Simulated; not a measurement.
**SVWN5/cc-pVDZ run of SiCNClF2 (SMILES N#C[Si](F)(F)Cl)**

Aim: the vertical ionisation energy of SiCNClF2 at SVWN5/cc-pVDZ, from 2 runs. 

Program for the calculation: unnamed code.

134 further runs of the same task are left out: 4 that didn't finish, 130 set aside as unsound or not needed. Runs told in other sessions of the task aren't counted.

## 1. The molecule

SiCNClF2: 6 atoms, total charge 0, spin state singlet. SMILES: `N#C[Si](F)(F)Cl`. Geometry: relaxed at PBE0-D4/def2-TZVP.

Bond lengths: N1–C2 1.150 Å, C2–Si3 1.827 Å, Si3–F4 1.567 Å, Si3–F5 1.567 Å, Si3–Cl6 1.998 Å. Angles: N1–C2–Si3 179.1°, C2–Si3–F4 108.2°, C2–Si3–F5 108.2°, C2–Si3–Cl6 110.3°, F4–Si3–F5 108.8°, F4–Si3–Cl6 110.6°, F5–Si3–Cl6 110.6°.

## 2. The energy at SVWN5/cc-pVDZ

The input, molecule.yaml:

```yaml
crystal:
  periodic: [false, false, false]
  atoms:
    - symbol: "N"
      position_ang: [1.925400, -1.092200, 1.077400]
    - symbol: C
      position_ang: [1.030100, -0.609300, 0.540000]
    - symbol: Si
      position_ang: [-0.394400, 0.176700, -0.290300]
    - symbol: F
      position_ang: [-1.487900, -0.920300, -0.527700]
    - symbol: F
      position_ang: [0.087600, 0.719200, -1.679000]
    - symbol: Cl
      position_ang: [-1.118900, 1.661900, 0.833400]
basis:
  gaussian:
    orbitals: cc-pVDZ
hamiltonian:
  xc: {name: SVWN5}
output:
  orbitals: {seedname: orbitals}
accuracy: high
```

Started as:

```
dft run molecule.yaml --threads 1 --pin off --max-ram 3480MiB --events-out events.jsonl --progress --plain --runs-dir runs
```

Log:

```text
Warning: RAYON_NUM_THREADS=1 ignored (pool sized by the plan → 1); use --threads N
Functional definition: SVWN5
  name "SVWN5"
  exchange = slater_x
  correlation = vwn5_c
1986 factors; integrals over basis functions are off by at most 3.1e-9 eV
mean field evaluation 1: about -28232.0690 eV, gradient 5.2e1 eV
mean field evaluation 2: about -28212.4727 eV, gradient 1.1e2 eV
mean field evaluation 4: about -28237.5112 eV, gradient 6.7e0 eV
mean field evaluation 8: about -28237.5874 eV, gradient 7.9e-1 eV
mean field evaluation 16: about -28237.5890 eV, gradient 1.0e-4 eV
mean field -28237.58899166 eV, -1037.7122553181 hartree, gradient 1.7e-8 eV, S^2 0.000000; 0 other end points of the search recorded, 0 dependent functions left out
reference -28237.58899443 eV, -1037.7122554202 hartree; 31, 31 occupied and 61, 61 virtual orbitals, 1986 factors
Total energy: -28237.58899443 eV, -1037.7122554202 hartree
```

Wall time 5.4 s (1 thread of Arm Neoverse V1, shared host); peak memory 0.23 GiB.

## 3. The doublet cation

The input, in.yaml:

```yaml
basis:
  gaussian:
    orbitals: cc-pVDZ
crystal:
  periodic: [false, false, false]
  atoms:
    - symbol: N
      position_ang: [1.925400, -1.092200, 1.077400]
    - symbol: C
      position_ang: [1.030100, -0.609300, 0.540000]
    - symbol: Si
      position_ang: [-0.394400, 0.176700, -0.290300]
    - symbol: F
      position_ang: [-1.487900, -0.920300, -0.527700]
    - symbol: F
      position_ang: [0.087600, 0.719200, -1.679000]
    - symbol: Cl
      position_ang: [-1.118900, 1.661900, 0.833400]
output: {orbitals: {seedname: orbitals}}
hamiltonian:
  xc: {name: SVWN5}
accuracy: high
total_charge: 1
magnetization:
  spin_polarized: true
  initial_magnetization: 1
```

Started as:

```
dft run in.yaml --threads 1 --pin off --max-ram 3480MiB --events-out events.jsonl --progress --plain --runs-dir runs
```

Log:

```text
Warning: RAYON_NUM_THREADS=1 ignored (pool sized by the plan → 1); use --threads N
[... 4 set-up lines as earlier in the session ...]
1988 factors; integrals over basis functions are off by at most 3.1e-9 eV
mean field evaluation 1: about -28210.5267 eV, gradient 5.9e1 eV
mean field evaluation 2: about -28092.3849 eV, gradient 1.6e2 eV
mean field evaluation 4: about -28214.6409 eV, gradient 4.2e1 eV
mean field evaluation 8: about -28224.7891 eV, gradient 7.4e0 eV
mean field evaluation 16: about -28225.1859 eV, gradient 3.4e-1 eV
mean field evaluation 32: about -28225.1974 eV, gradient 2.2e-8 eV
mean field evaluation 64: about -28225.0592 eV, gradient 3.8e0 eV
mean field evaluation 96: about -28225.1149 eV, gradient 1.0e-1 eV
mean field evaluation 128: about -28225.1853 eV, gradient 3.5e-1 eV
mean field -28225.19742598 eV, -1037.2568736789 hartree, gradient 2.2e-8 eV, S^2 0.753040; 10 other end points of the search recorded, 0 dependent functions left out
reference -28225.19742875 eV, -1037.2568737807 hartree; 31, 30 occupied and 61, 62 virtual orbitals, 1988 factors
Total energy: -28225.19742875 eV, -1037.2568737807 hartree
```

It took 31 s on 1 thread of Arm Neoverse V1, shared host; peak memory 0.29 GiB.

## 4. Summary of results

At SVWN5/cc-pVDZ:

| quantity | value |
| --- | --- |
| singlet SiCNClF2: total energy | -1037.71226 Eh |
| singlet SiCNClF2: HOMO energy | -9.00 eV |
| singlet SiCNClF2: LUMO energy | -2.36 eV |
| singlet SiCNClF2: HOMO–LUMO gap | 6.64 eV |
| doublet cation: total energy | -1037.25687 Eh |
| doublet cation: HOMO energy (highest over α and β) | -15.60 eV |
| doublet cation: ⟨S²⟩ | 0.753 |
| vertical ionisation energy (to the doublet cation) | 12.392 eV |

What this shows: Removing an electron at fixed nuclei costs 12.39 eV (1196 kJ/mol). −ε(HOMO) before ionisation, 9.00 eV, is 3.39 eV below this ionisation energy.
